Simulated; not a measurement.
Predict the output of the script below (the Python package of the program (0.2.0)).

`run_states.py`
```python
"""Does a wider search find a lower mean-field state of BSb?"""

import dft as az
import numpy as np

geometry_ang = [
    ("B", [0.0, 0.0, 0.0]),
    ("Sb", [0.0, 0.0, 2.18]),
]
mol = az.Crystal.molecule()
for symbol, xyz in geometry_ang:
    mol = mol.atom(symbol, xyz)
symbols = [site.symbol for site in mol.cartesian_sites]

start = np.array([site.position_ang for site in mol.cartesian_sites])
for factor in [1.0, 1.5]:
    xyz = (start - start.mean(axis=0)) * factor
    scaled = az.Crystal.molecule()
    for symbol, place in zip(symbols, xyz):
        scaled = scaled.atom(symbol, place.tolist())
    model = (
        scaled.calculation()
        .basis(gaussian="def2-SVP")
        .functional("PBE0")
        .spin("collinear", total=2)
    )
    for search in ("off", "standard"):
        try:
            rep = model.scf(lower_state_search=search).run(threads=1).report
        except az.DftError as error:
            print(f"x{factor} search {search}: {type(error).__name__}")
            continue
        state = rep["mean_field"]["state"]
        print(f"all distances x{factor}, search {search:8s} E = {rep['free_energy_ev']:.5f} eV  <S^2> = {abs(state['spin_squared']):.3f}  other states met: {len(rep['mean_field']['others'])}")
```

Running `python run_states.py` prints:
```text
all distances x1.0, search off      E = -7208.14143 eV  <S^2> = 2.017  other states met: 0
all distances x1.0, search standard E = -7208.14143 eV  <S^2> = 2.017  other states met: 4
all distances x1.5, search off      E = -7206.38852 eV  <S^2> = 2.388  other states met: 0
all distances x1.5, search standard E = -7206.38852 eV  <S^2> = 2.388  other states met: 3
```

Total energies depend on the basis set; only differences at equal settings carry meaning. The count of other states can hold repeated and symmetry-equivalent ends of the search; scaling all distances is a test, and for more than two atoms no physical path. def2 sets replace the cores of elements past krypton by effective core potentials. The run takes the species as open-shell (spin multiplicity 3), which needn't be its ground state. The expectation value of S² is noticeably off S(S+1) in at least one run, so that state is spin-contaminated. The spin state was assumed, and another may lie lower. The whole script took 12 s on 1 thread of Arm Neoverse N1, with other jobs on the host, peak memory 0.18 GiB.
